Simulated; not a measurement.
# NaGa4: the cost of one run

Program: an electronic-structure code. Level of theory: DFT PBE, scalar-relativistic, plane waves, PAW, unless a step names another level. These are calculated values, not measurements.

2 further runs of the same task are left out: 2 set aside as unsound or not needed.

### 1 Starting point

Symmetry: I4/mmm, No. 139, tetragonal system. Conventional cell: a = 4.282 Å, b = 4.282 Å, c = 11.314 Å, α = 90.00°, β = 90.00°, γ = 90.00°. Na (site symmetry 4/mmm) has 16 Ga at 3.28 to 3.55 Å as nearest neighbours. Ga (site symmetry -4m2) is surrounded by 8 Ga at 2.66 to 3.03 Å. Around Ga (site symmetry 4mm) lie 5 Ga at 2.51 to 2.66 Å.

Structure file:

```
Na Ga
1.0
    -2.14115    2.14115    5.65707
     2.14115   -2.14115    5.65707
     2.14115    2.14115   -5.65707
Na Ga
1 4
Direct
  0.00000 0.00000 0.00000
  0.75000 0.25000 0.50000
  0.25000 0.75000 0.50000
  0.38900 0.38900 0.00000
  0.61100 0.61100 0.00000
```

It came out lowest among 24 distinct ends of the trial cells. At a tolerance of 0.05 Å it has space group I4/mmm (No. 139).

### 2 Relaxing to 0.001 eV/Å, on the response runs' mesh and smearing

File input.yaml:

```yaml
crystal:
  lattice:
    - [-2.1411472802, 2.1411472802, 5.6570725266]
    - [2.1411472802, -2.1411472802, 5.6570725266]
    - [2.1411472802, 2.1411472802, -5.6570725266]
  atoms:
    - { symbol: Na, position: [0.0, 0.0, 0.0] }
    - { symbol: Ga, position: [0.75, 0.25, 0.5] }
    - { symbol: Ga, position: [0.25, 0.75, 0.5] }
    - { symbol: Ga, position: [0.3889988033, 0.3889988033, 0.0] }
    - { symbol: Ga, position: [0.6110011967, 0.6110011967, 0.0] }
basis:
  ecutwfc: 420
kpoints:
  mp_grid: { grid: [10, 10, 10] }
hamiltonian:
  xc: pbe
scf:
  occupations: { method: gaussian, width: 0.1 }
output:
  forces: true
  stress: true
  eigenvalues: true
relax:
  adjacent_minimum: "off"
  f_tol: 0.001
  max_steps: 60
  cell: { stress_tol: 0.01 }
```

On the command line:

```sh
> dft run input.yaml --threads 3 --pin off --max-ram 7680MiB --backend cpu --events-out ev --progress --plain --runs-dir out
```

**Question.** How long does this run take on 3 threads of Intel Xeon at 2.70GHz, shared host, and how much memory does it need?

About 27 s, with a peak of 0.64 GiB.
